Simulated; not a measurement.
# ClF3: structure types compared, part 3 of 4

2 trial structures of ClF3 are relaxed, then compared.

DFT PBE, scalar-relativistic, plane waves, PAW. The steps go on from the part before.

### Step 7. Relaxing cell and atoms (candidate B)

File input.yaml:

```yaml
crystal:
  lattice:
    - [3.9162983758, 0.0, 0.0]
    - [0.0, 3.9162983758, 0.0]
    - [0.0, 0.0, 3.9162983758]
  atoms:
    - { symbol: Cl, position: [0.0, 0.0, 0.0], spin: 1.59 }
    - { symbol: F, position: [0.0, 0.5, 0.5], spin: 0.9 }
    - { symbol: F, position: [0.5, 0.0, 0.5], spin: 0.9 }
    - { symbol: F, position: [0.5, 0.5, 0.0], spin: 0.9 }
basis:
  ecutwfc: 420
kpoints:
  mp_grid: { grid: [12, 12, 12] }
hamiltonian:
  xc: pbe
scf:
  occupations: { method: gaussian, width: 0.1 }
output:
  forces: true
  stress: true
  eigenvalues: true
  populations: true
magnetization:
  spin_polarized: true
relax:
  adjacent_minimum: "off"
  f_tol: 0.01
  max_steps: 80
  cell: { stress_tol: 0.05 }
```

Launch:

```bash
> dft run input.yaml --threads 1 --pin off --max-ram 2560MiB --backend cpu --events-out ev --progress --plain --runs-dir out
```

The program printed:

```text
Warning: RAYON_NUM_THREADS=1 ignored (pool sized by the plan → 1); use --threads N
Engine: dft, x86_64-unknown-linux-gnu
Pseudopotentials: kind: paw
Pseudopotential: Cl, paw, valence charge 7, recommended cutoff 420 eV (normal), Cl.paw
Pseudopotential: F, paw, valence charge 7, recommended cutoff 420 eV (normal), F.paw
Functional definition: PBE
  parameter kappa = 0.804
  parameter beta = 0.06672455060314922
  exchange = pbe_x(kappa = kappa, mu = beta*pi^2/3)
  correlation = pbe_c(beta = beta)
Crystal: 4 atoms, lattice volume = 60.066 Å³
Basis set: ecut = 420 eV, 1189 PW (Γ), exchange–correlation on 54×54×54 points (8 copies of the dense FFT grid, shifted against one another)
Bands: 21, of which v1, the nominal top of the filled ones, is band 14 counted from 1 (13 counted from 0)
Symmetry: 48 space group operations
Space group: Pm-3m (ITA 221), of the structure as read, at distance tolerance 3.9e-5 Å
Magnetic group: BNS 221.92 (UNI 1594), of the structure as read, at distance tolerance 3.9e-5 Å
k-points: 84 of 1728
Non-local potential: Cl, projectors of the file, l = 0: 2, l = 1: 2, l = 2: 2
Non-local potential: F, projectors of the file, l = 0: 2, l = 1: 2, l = 2: 1
PAW form: soft (Blöchl's): semilocal exchange-correlation on the pseudo side does not see the compensation charge
PAW one-centre angular grid: Cl, 110 points (default); XC on 64 Gauss nodes
PAW one-centre angular grid: F, 110 points (default); XC on 64 Gauss nodes
Starting moments: Σ|m| = 4.29 μB on 4 of 4 sites
Initial wavefunctions: pseudopotential atomic-orbital guess
Functional: x = pbe(κ = 0.804, μ = 0.2195149727645171), c = pbe(β = 0.06672455060314922)
SCF iter   1: F=—  HF=-3493.980611 eV  |F-HF|=—  |Δ(HF+E_count)|=         —  Δρ=3.58e-2 (↑4.88e-3 ↓3.58e-2)  dr2=1.82e0  dr2_m=1.84e-1  M=3.927 μB ∫|m|=3.941 μB  β_m=0.30  ethr=3.10e-3  ⟨swp⟩=7.3  Hψ=15993  notcnv=0
preconditioner: auto → Kerker (q_TF=auto, 2.402 Å⁻¹)  [metal: Δε(μ)=0.007 eV  Ē_g=16.737 eV  σ=0.100 eV  W_gap=0.04  n_scr=18 (ndim 8)  ℏωp=25.4 eV  f_vac=0.011  D(μ)=7.62/eV (n_scr^D=92)]
spin=Collinear: Kerker preconditioning applied to the charge; magnetization (m = ρ↑ − ρ↓) channel mixes plain (no charge-response kernel on spin).
SCF iter   2: F=—  HF=-3493.847986 eV  |F-HF|=—  |Δ(HF+E_count)|=   1.33e-1  Δρ=1.43e-2 (↑6.00e-3 ↓1.43e-2)  dr2=1.46e-1  dr2_m=1.82e-2  M=4.000 μB ∫|m|=4.012 μB  β_m=0.30  ethr=3.10e-3  ⟨swp⟩=2.0  Hψ=5653  notcnv=0  defer=249
SCF iter   3: F=—  HF=-3493.836157 eV  |F-HF|=—  |Δ(HF+E_count)|=   1.18e-2  Δρ=9.12e-3 (↑3.88e-3 ↓9.12e-3)  dr2=9.37e-2  dr2_m=1.12e-2  M=4.000 μB ∫|m|=4.015 μB  β_m=0.30  ethr=5.20e-4  ⟨swp⟩=2.1  Hψ=4100  notcnv=0  defer=249
SCF iter   4: F=—  HF=-3493.827804 eV  |F-HF|=—  |Δ(HF+E_count)|=   8.35e-3  Δρ=7.74e-3 (↑6.26e-3 ↓7.74e-3)  dr2=1.75e-2  dr2_m=2.33e-2  M=4.000 μB ∫|m|=4.017 μB  β_m=0.30  ethr=3.35e-4  ⟨swp⟩=2.5  Hψ=6178  notcnv=0  defer=249
SCF iter   5: F=—  HF=-3493.840753 eV  |F-HF|=—  |Δ(HF+E_count)|=   1.29e-2  Δρ=6.94e-3 (↑4.44e-3 ↓6.94e-3)  dr2=9.58e-2  dr2_m=6.50e-3  M=4.000 μB ∫|m|=4.019 μB  β_m=0.30  ethr=6.24e-5  ⟨swp⟩=2.1  Hψ=5771  notcnv=0  defer=249
SCF iter   6: F=—  HF=-3493.835407 eV  |F-HF|=—  |Δ(HF+E_count)|=   5.35e-3  Δρ=6.60e-3 (↑3.71e-3 ↓6.60e-3)  dr2=1.09e-2  dr2_m=1.42e-2  M=4.000 μB ∫|m|=4.021 μB  β_m=0.30  ethr=6.24e-5  ⟨swp⟩=2.0  Hψ=4981  notcnv=0  defer=249
SCF iter   7: F=—  HF=-3493.837255 eV  |F-HF|=—  |Δ(HF+E_count)|=   1.85e-3  Δρ=3.75e-3 (↑2.71e-3 ↓3.75e-3)  dr2=7.41e-4  dr2_m=5.55e-3  M=4.000 μB ∫|m|=4.022 μB  β_m=0.30  ethr=3.88e-5  ⟨swp⟩=1.0  Hψ=3799  notcnv=0  defer=249
SCF iter   8: F=—  HF=-3493.838821 eV  |F-HF|=—  |Δ(HF+E_count)|=   1.57e-3  Δρ=2.34e-3 (↑2.34e-3 ↓1.93e-3)  dr2=2.44e-3  dr2_m=2.15e-3  M=4.000 μB ∫|m|=4.023 μB  β_m=1.00  ethr=2.65e-6  ⟨swp⟩=2.2  Hψ=5046  notcnv=0  defer=249
SCF iter   9: F=—  HF=-3493.839210 eV  |F-HF|=—  |Δ(HF+E_count)|=   3.89e-4  Δρ=1.49e-3 (↑9.10e-4 ↓1.49e-3)  dr2=1.42e-4  dr2_m=6.93e-4  M=4.000 μB ∫|m|=4.026 μB  β_m=0.30  ethr=2.65e-6  ⟨swp⟩=2.0  Hψ=5651  notcnv=0  defer=249
SCF iter  10: F=—  HF=-3493.839896 eV  |F-HF|=—  |Δ(HF+E_count)|=   6.86e-4  Δρ=1.95e-3 (↑6.52e-4 ↓1.95e-3)  dr2=7.17e-4  dr2_m=8.32e-4  M=4.000 μB ∫|m|=4.026 μB  β_m=0.30  ethr=5.08e-7  ⟨swp⟩=1.5  Hψ=3790  notcnv=0  defer=249
SCF iter  11: F=—  HF=-3493.840648 eV  |F-HF|=—  |Δ(HF+E_count)|=   7.52e-4  Δρ=2.97e-3 (↑4.10e-4 ↓2.97e-3)  dr2=4.63e-3  dr2_m=1.32e-3  M=4.000 μB ∫|m|=4.026 μB  β_m=0.30  ethr=5.08e-7  ⟨swp⟩=1.6  Hψ=3828  notcnv=0  defer=249
SCF iter  12: F=—  HF=-3493.841198 eV  |F-HF|=—  |Δ(HF+E_count)|=   5.49e-4  Δρ=3.26e-3 (↑3.76e-4 ↓3.26e-3)  dr2=8.30e-3  dr2_m=1.27e-3  M=4.000 μB ∫|m|=4.027 μB  β_m=0.30  ethr=5.08e-7  ⟨swp⟩=1.6  Hψ=3695  notcnv=0  defer=248
SCF iter  13: F=—  HF=-3493.841617 eV  |F-HF|=—  |Δ(HF+E_count)|=   4.20e-4  Δρ=3.55e-3 (↑7.36e-4 ↓3.55e-3)  dr2=1.16e-2  dr2_m=1.16e-3  M=4.000 μB ∫|m|=4.027 μB  β_m=0.30  ethr=5.08e-7  ⟨swp⟩=1.2  Hψ=3468  notcnv=0  defer=248
SCF iter  14: F=—  HF=-3493.842596 eV  |F-HF|=—  |Δ(HF+E_count)|=   9.79e-4  Δρ=4.57e-3 (↑1.25e-3 ↓4.57e-3)  dr2=2.25e-2  dr2_m=1.58e-3  M=4.000 μB ∫|m|=4.027 μB  β_m=0.30  ethr=5.08e-7  ⟨swp⟩=1.7  Hψ=4051  notcnv=0  defer=248
SCF iter  15: F=—  HF=-3493.842406 eV  |F-HF|=—  |Δ(HF+E_count)|=   1.90e-4  Δρ=4.11e-3 (↑1.52e-3 ↓4.11e-3)  dr2=2.29e-2  dr2_m=9.74e-4  M=4.000 μB ∫|m|=4.027 μB  β_m=0.30  ethr=5.08e-7  ⟨swp⟩=1.5  Hψ=4580  notcnv=0  defer=248
Mixer restart at iter 15: flushing history
spin-set hold released at iteration 15 (site moments' squared step at or under half its running peak, from the soft ceiling on): the magnetisation degrees of freedom join the quasi-Newton model from the next iteration; the mixer history was flushed
SCF iter  16: F=—  HF=-3493.840659 eV  |F-HF|=—  |Δ(HF+E_count)|=   1.75e-3  Δρ=3.17e-3 (↑1.10e-3 ↓3.17e-3)  dr2=3.36e-3  dr2_m=1.66e-3  M=4.000 μB ∫|m|=4.027 μB  β_m=0.26  ethr=5.08e-7  ⟨swp⟩=2.0  Hψ=5753  notcnv=0  defer=248
SCF iter  17: F=—  HF=-3493.840539 eV  |F-HF|=—  |Δ(HF+E_count)|=   1.21e-4  Δρ=1.68e-3 (↑8.89e-4 ↓1.68e-3)  dr2=6.24e-4  dr2_m=5.13e-4  M=4.000 μB ∫|m|=4.027 μB  β_m=0.27  ethr=5.08e-7  ⟨swp⟩=2.0  Hψ=5885  notcnv=0  defer=248
SCF iter  18: F=—  HF=-3493.840605 eV  |F-HF|=—  |Δ(HF+E_count)|=   6.65e-5  Δρ=9.80e-4 (↑5.54e-4 ↓9.80e-4)  dr2=2.23e-4  dr2_m=2.04e-4  M=4.000 μB ∫|m|=4.027 μB  β_m=0.68  ethr=5.08e-7  ⟨swp⟩=2.2  Hψ=5603  notcnv=0  defer=248
SCF iter  19: F=—  HF=-3493.840664 eV  |F-HF|=—  |Δ(HF+E_count)|=   5.90e-5  Δρ=1.63e-4 (↑4.02e-5 ↓1.63e-4)  dr2=3.17e-6  dr2_m=4.92e-6  M=4.000 μB ∫|m|=4.027 μB  β_m=0.84  ethr=5.08e-7  ⟨swp⟩=2.5  Hψ=5977  notcnv=0  defer=248
SCF iter  20: F=—  HF=-3493.840599 eV  |F-HF|=—  |Δ(HF+E_count)|=   6.55e-5  Δρ=8.04e-5 (↑2.05e-5 ↓8.04e-5)  dr2=1.24e-6  dr2_m=1.09e-6  M=4.000 μB ∫|m|=4.027 μB  β_m=0.92  ethr=1.13e-8  ⟨swp⟩=2.3  Hψ=5753  notcnv=0  defer=248
SCF iter  21: F=—  HF=-3493.840600 eV  |F-HF|=—  |Δ(HF+E_count)|=   1.05e-6  Δρ=3.28e-5 (↑6.62e-6 ↓3.28e-5)  dr2=1.05e-6  dr2_m=1.44e-7  M=4.000 μB ∫|m|=4.027 μB  β_m=0.96  ethr=4.44e-9  ⟨swp⟩=2.3  Hψ=5538  notcnv=0  defer=248
SCF iter  22: F=—  HF=-3493.840600 eV  |F-HF|=—  |Δ(HF+E_count)|=   5.07e-8  Δρ=1.06e-5 (↑1.89e-6 ↓1.06e-5)  dr2=1.22e-7  dr2_m=1.34e-8  M=4.000 μB ∫|m|=4.027 μB  β_m=0.98  ethr=3.76e-9  ⟨swp⟩=1.0  Hψ=3289  notcnv=0  defer=248
iter 23 did not close the SCF: its close was put off until two iterations running show no level that it waits for move by more than its bar (scf_convergence_deferred on its scf_iter line)
SCF iter  23: F=-3493.840600 eV  HF=-3493.840600 eV  |F-HF|=4.39e-9  |Δ(HF+E_count)|=   7.68e-9  Δρ=2.19e-6 (↑3.27e-7 ↓2.19e-6)  dr2=6.08e-9  dr2_m=5.94e-10  M=4.000 μB ∫|m|=4.027 μB  β_m=0.99  ethr=3.57e-10  ⟨swp⟩=7.9  Hψ=12446  notcnv=0
iter 24 did not close the SCF: its close was put off until two iterations running show no level that it waits for move by more than its bar (scf_convergence_deferred on its scf_iter line)
SCF iter  24: F=-3493.840600 eV  HF=-3493.840600 eV  |F-HF|=4.82e-11  |Δ(HF+E_count)|=  8.69e-11  Δρ=3.39e-7 (↑7.09e-8 ↓3.39e-7)  dr2=1.18e-10  dr2_m=1.34e-11  M=4.000 μB ∫|m|=4.027 μB  β_m=0.99  ethr=2.17e-11  ⟨swp⟩=1.1  Hψ=7538  notcnv=0
SCF iter  25: F=-3493.840600 eV  HF=-3493.840600 eV  |F-HF|=4.55e-13  |Δ(HF+E_count)|=  3.82e-11  Δρ=3.60e-8 (↑1.08e-8 ↓3.60e-8)  dr2=1.16e-12  dr2_m=2.29e-13  M=4.000 μB ∫|m|=4.027 μB  ethr=1.00e-12  ⟨swp⟩=1.0  Hψ=7538  notcnv=0
SCF 1 converged in 25 iterations: F = -3493.840600 eV  dr2 = 1.16e-12
relax step   1: F+E_penalty+E_count = -3493.84059960 eV  Δ(F+E_penalty+E_count) = +0.000e0 eV  max|allowed force component| = 2.141e-29 eV/Å  Δτ_max = 0.0000 Å  P = -3.877 GPa  Ω = 60.066 Å³  (25 SCF iters, dr2 threshold 1.00e-7 eV, accepted)
[... 18 lines left out ...]
relax step   2: F+E_penalty+E_count = -3493.95708582 eV  Δ(F+E_penalty+E_count) = -1.165e-1 eV  max|allowed force component| = 1.129e-29 eV/Å  Δτ_max = 0.0000 Å  P = +0.159 GPa  Ω = 53.272 Å³  energy of the carried Pulay correction = +2.927e-2 eV  (8 SCF iters, dr2 threshold 4.00e-7 eV, accepted)
[... 11 lines left out ...]
relax step   3: F+E_penalty+E_count = -3493.95609385 eV  Δ(F+E_penalty+E_count) = +9.920e-4 eV  max|allowed force component| = 4.421e-30 eV/Å  Δτ_max = 0.0000 Å  P = -0.030 GPa  Ω = 53.510 Å³  energy of the carried Pulay correction = +2.819e-2 eV  (6 SCF iters, dr2 threshold 6.33e-8 eV, accepted)
[... 13 lines left out ...]
relax step   4: F+E_penalty+E_count = -3493.94203524 eV  Δ(F+E_penalty+E_count) = +1.406e-2 eV  max|allowed force component| = 8.948e-30 eV/Å  Δτ_max = 0.0000 Å  P = -0.637 GPa  Ω = 53.510 Å³  stress off target by 6.37e-1 GPa  SCF on the basis re-selected at this cell (its energy is not comparable with the rows above)  (8 SCF iters)
[... 12 lines left out ...]
relax step   5: F+E_penalty+E_count = -3493.94702124 eV  Δ(F+E_penalty+E_count) = -4.986e-3 eV  max|allowed force component| = 1.594e-29 eV/Å  Δτ_max = 0.0000 Å  P = +0.040 GPa  Ω = 52.740 Å³  energy of the carried Pulay correction = +3.534e-3 eV  (6 SCF iters, dr2 threshold 4.00e-7 eV, accepted)
[... 11 lines left out ...]
relax step   6: F+E_penalty+E_count = -3493.94377640 eV  Δ(F+E_penalty+E_count) = +3.245e-3 eV  max|allowed force component| = 2.679e-29 eV/Å  Δτ_max = 0.0000 Å  P = -0.047 GPa  Ω = 52.740 Å³  stress off target by 4.71e-2 GPa  SCF on the basis re-selected at this cell (its energy is not comparable with the rows above)  (7 SCF iters)
basis re-selected at this cell: Δ(F+E_penalty+E_count) = +3.245e-3 eV, ΔP = -0.087 GPa vs the last step (what re-selecting the basis moved, of the pressure what is left beyond the Pulay correction that the steps carried, after the strain that the cell walked since its last selection, with what the two solves' SCF thresholds leave and, on support functions, any second-order correction that the steps lacked; it is no measure of the basis error at this ecutwfc). This SCF's stress stands 4.71e-2 GPa from its target on what of the cell is left free (relax.cell.stress_tol is 5.00e-2 GPa) and its largest allowed force component is 2.68e-29 eV/Å (relax.f_tol is 1.00e-2 eV/Å): within both
SCF converged after 7 iterations
Magnetization: 3.9998 μB (15.9999 up, 12.0001 down)
Absolute magnetization: 4.0231 μB (∫|ρ↑−ρ↓|, with the PAW one-centre terms)
Spin contamination: 0.0066 ħ² per cell (⟨S²⟩ above its minimum at these occupations)
Per-site moments (μB) at R_I (Å): [(1.4688311403369412, 1.093847360360483), (0.7978576979761539, 1.093847360360483), (0.7978576979761528, 1.093847360360483), (0.797857697976153, 1.093847360360483)]
Free energy (F): -3493.943776 eV
Harris-Foulkes:  -3493.943776 eV  (|F-HF|=9.09e-13)
Internal energy: -3493.916525 eV  (E = F + TS)
E sigma→0 (E₀):  -3493.930151 eV
Entropy (-TS):   -0.027252 eV (-6.813 meV/atom)
Fermi energy:    0.703121 eV
--- Per-component energies (eV) ---
  E_band       = -167.355658
  E_kinetic    = 759.361975
  E_local      = -1799.326071  (includes V_loc(G=0)·N_el)
  E_nonlocal   = 251.348184
  E_hartree    = 613.982899
  E_xc         = -337.816686
  E_vxc        = -417.208685  (∫ρ·V_xc dr)
  E_paw        = -1256.205695  (= ΣΔE_a)
  E_vpaw       = -189.503014  (= ΣTr[D̂ρ^β])
  E_aug_tail   = 0.006136  (compensation charges beyond the density's cutoff)
  E_ewald      = -1725.267268
  E_smearing   = -0.027252  (= −TS)
  E_closure    = 0.000000  (closes the sum)
  Σ components = -3493.943776   (vs F -3493.943776, Δ=0.00e0)
--- Forces (eV/Å), atoms counted from 1 ---
  atom   1  Cl    -0.00000000     0.00000000     0.00000000
  atom   2  F     -0.00000000     0.00000000     0.00000000
  atom   3  F      0.00000000     0.00000000    -0.00000000
  atom   4  F     -0.00000000     0.00000000    -0.00000000
  max |Σ_I F_I| component: 1.29e-29 eV/Å
--- Stress (GPa, compression-positive) ---
       -0.047050       0.000000      -0.000000
        0.000000      -0.047050      -0.000000
       -0.000000      -0.000000      -0.047050
  P = ⅓ Tr σ = -0.0471 GPa (-0.471 kbar)
--- Band table (eV; the first three rows and the last of 168) ---
  k-point 0 ↑: bands = ["-20.9735", "-19.9896", "-19.9896", "-14.0495", "-3.5392", "-3.5392", "-3.5392", "-1.2265", "-1.2265", "-1.2265", "-1.0021", "-1.0021", "-1.0021", "0.4535", "0.4535", "0.4535", "11.7837", "11.7837", "12.1989", "15.0371", "15.0371"]
  k-point 1 ↑: bands = ["-20.9568", "-20.0036", "-19.9887", "-14.0601", "-3.5038", "-3.5038", "-3.4879", "-1.2440", "-1.2429", "-1.2429", "-1.0192", "-1.0124", "-1.0124", "0.3553", "0.4226", "0.4226", "11.8524", "11.9166", "12.3325", "15.0627", "15.0719"]
  k-point 2 ↑: bands = ["-20.9084", "-20.0449", "-19.9864", "-14.0890", "-3.3994", "-3.3994", "-3.3361", "-1.3259", "-1.3259", "-1.2914", "-1.0650", "-1.0080", "-1.0080", "0.0818", "0.3372", "0.3372", "12.0433", "12.2391", "12.7696", "15.1347", "15.1659"]
  k-point 83 ↓: bands = ["-18.8306", "-18.8306", "-18.8306", "-12.1578", "-3.0827", "-3.0827", "-3.0827", "-1.9616", "0.7794", "0.7794", "0.7794", "1.0247", "1.0247", "2.2982", "2.2982", "2.2982", "14.2035", "14.2035", "14.2035", "18.4438", "18.4438"]
--- Relaxed structure (4 steps of the walk, 4 accepted, 2 SCFs on fresh bases) ---
  F+E_penalty+E_count = -3493.94377640 eV   max|allowed force component| = 2.679e-29 eV/Å   (the final SCF, on the basis selected at the relaxed cell)
  cell:  # Å, volume = 52.7404 Å³
    - [3.750142478031043, 8.987673073807101e-34, -5.7777898331617076e-34]
    - [8.987673073807101e-34, 3.7501424780310435, -2.5679065925163143e-34]
    - [5.135813185032629e-34, -2.5679065925163143e-34, 3.7501424780310435]
  atoms:
    - { symbol: Cl, position: [3.713910953259044e-36, -4.610372217862559e-36, 4.482306322924391e-37] }
    - { symbol: F, position: [3.7139109532925914e-36, 0.49999999999999994, 0.49999999999999994] }
    - { symbol: F, position: [0.5, 1.0245271595491397e-36, 0.49999999999999994] }
    - { symbol: F, position: [0.5, 0.49999999999999994, -2.1130872665184394e-36] }
--- Löwdin populations: 4 sites ---
  site symbol       q [e]    m [muB]
     0     Cl      6.3627     1.6130
     1      F      7.1972     0.7950
     2      F      7.1972     0.7950
     3      F      7.1972     0.7950
  spilling = 0.001639 (of n_electrons = 28.000000)
```

It took 1.7 min on 1 thread of Intel Xeon at 2.70GHz, shared host; peak memory 0.46 GiB.

The steps of the relaxation:

| step | energy from step 1 (eV/cell) | largest force component (eV/Å) | pressure (GPa) | volume (Å³) |
| --- | --- | --- | --- | --- |
| 1 | 0.0000 | 0.0000 | -3.88 | 60.07 |
| 2 | -0.1165 | 0.0000 | 0.16 | 53.27 |
| 3 | -0.1155 | 0.0000 | -0.03 | 53.51 |
| 4 | -0.1014 | 0.0000 | -0.64 | 53.51 |
| 5 | -0.1064 | 0.0000 | 0.04 | 52.74 |
| 6 | -0.1032 | 0.0000 | -0.05 | 52.74 |

Step 1 is the start. Steps 4, 6 each repeat the geometry before them on a plane-wave basis chosen anew, so the energy can jump there without any move. The walk judges its steps with a correction for the finite basis (Pulay term) that this column leaves out, so accepted steps can climb here and lower ones be refused.

|  | before | after | change |
| --- | --- | --- | --- |
| a (Å) | 3.916 | 3.750 | -4.2 % |
| b (Å) | 3.916 | 3.750 | -4.2 % |
| c (Å) | 3.916 | 3.750 | -4.2 % |
| volume (Å³/atom) | 15.02 | 13.19 | -12.2 % |
| shortest distance (Å) | 2.769 | 2.652 | -4.2 % |
| space group (0.01 Å) | Pm-3m | Pm-3m | same |

The run keeps the 48 symmetry operations of the start, so it could not have lowered the symmetry.

Per atom:

| atom | moment in the atom's sphere (μB) | Löwdin electrons |
| --- | --- | --- |
| Cl1 | 1.47 | 6.36 |
| F2 | 0.80 | 7.20 |
| F3 | 0.80 | 7.20 |
| F4 | 0.80 | 7.20 |

(Continued in part 4 of 4.)
